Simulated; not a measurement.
# RbCu2Au2: one candidate of a structure search

The task: take a trial cell of RbCu2Au2 to zero force and stress.

Program: an electronic-structure code. Level of theory: DFT PBE+D3(BJ), scalar-relativistic, plane waves, PAW. These are calculated values, not measurements.

**1. The system as given**

The structure is tetragonal, space group P4/mmm (No. 123). Conventional cell: a = 4.024 Å, b = 4.024 Å, c = 11.441 Å, α = 90.00°, β = 90.00°, γ = 90.00°. Rb (site symmetry 4/mmm) is surrounded by 8 Au at 3.44 Å. Cu (site symmetry 4/mmm) is surrounded by 4 Cu at 2.85 Å. Around Au (site symmetry 4mm) lie 4 Rb at 3.44 Å and 1 Cu at 3.78 Å and 5 Au at 3.88 to 4.02 Å.

Structure file:

```
Rb Cu Au
1.0
     4.02443    0.00000    0.00000
     0.00000    4.02443    0.00000
     0.00000    0.00000   11.44091
Rb Cu Au
1 2 2
Direct
  0.50000 0.50000 0.50000
  0.00000 0.00000 0.00000
  0.50000 0.50000 0.00000
  0.00000 0.00000 0.33039
  0.00000 0.00000 0.66961
```

A structure generator made this guess: two kinds of sheet stacked in turn (P4/mmm, No. 123). Lengths come from tabulated atomic sizes and are only a guess.

**2. A first look at the guess**

input.yaml

```yaml
crystal:
  lattice:
    - [4.02443336, 0.0, 0.0]
    - [0.0, 4.02443336, 0.0]
    - [0.0, 0.0, 11.44091425]
  atoms:
    - { symbol: Rb, position: [0.5, 0.5, 0.5] }
    - { symbol: Cu, position: [0.0, 0.0, 0.0] }
    - { symbol: Cu, position: [0.5, 0.5, 0.0] }
    - { symbol: Au, position: [0.0, 0.0, 0.33039318] }
    - { symbol: Au, position: [0.0, 0.0, 0.66960682] }
basis:
  ecutwfc: 420
kpoints:
  mp_grid: { grid: [4, 4, 2] }
hamiltonian:
  xc: pbe
  dispersion: d3bj
scf:
  occupations: { method: gaussian, width: 0.1 }
  lower_state_search: "off"
output:
  forces: true
  stress: true
  eigenvalues: true
```

The run is started by

```sh
dft run input.yaml --threads 1 --pin off --max-ram 2560MiB --backend cpu --events-out ev --progress --plain --runs-dir out
```

Standard output (excerpt; [...] marks lines left out):

```text
Warning: RAYON_NUM_THREADS=1 ignored (pool sized by the plan → 1); use --threads N
[...]
Pseudopotentials: kind: paw
Pseudopotential: Rb, paw, valence charge 9, recommended cutoff 420 eV (normal), Rb.paw
Pseudopotential: Cu, paw, valence charge 19, recommended cutoff 420 eV (normal), Cu.paw
Pseudopotential: Au, paw, valence charge 19, recommended cutoff 420 eV (normal), Au.paw
Functional definition: PBE
[...]
Crystal: 5 atoms, lattice volume = 185.298 Å³
Basis set: ecut = 420 eV, 3647 PW (Γ), exchange–correlation on 54×54×160 points (8 copies of the dense FFT grid, shifted against one another)
Bands: 51, of which v1, the nominal top of the filled ones, is band 43 counted from 1 (42 counted from 0)
[...]
SCF converged after 9 iterations
Free energy (F): -42812.544741 eV
[...]
E sigma→0 (E₀):  -42812.534012 eV
Entropy (-TS):   -0.021458 eV (-4.292 meV/atom)
Fermi energy:    4.010740 eV
[...]
--- Forces (eV/Å), atoms counted from 1 ---
  atom   1  Rb    -0.00000000     0.00000000     0.00000000
  atom   2  Cu    -0.00000000    -0.00000000     0.00000000
  atom   3  Cu     0.00000000    -0.00000000    -0.00000000
  atom   4  Au    -0.00000000     0.00000000    -0.35728749
  atom   5  Au     0.00000000     0.00000000     0.35728749
[...]
--- Stress (GPa, compression-positive) ---
       -4.866984      -0.000000       0.000000
       -0.000000      -4.866984       0.000000
        0.000000       0.000000      -3.357867
  P = ⅓ Tr σ = -4.3639 GPa (-43.639 kbar)
--- Band table (eV; the first three rows and the last of 12) ---
[...]
```

Run time: 14 s. Hardware: 1 thread of Arm Neoverse N1, shared host; peak memory 0.44 GiB.

The probe gives pressure -4.4 GPa, largest force 0.36 eV/Å, gap on this mesh none (metal). A guess like this is first relaxed loosely on the coarse mesh.

(Part 1 of 4 ends here.)
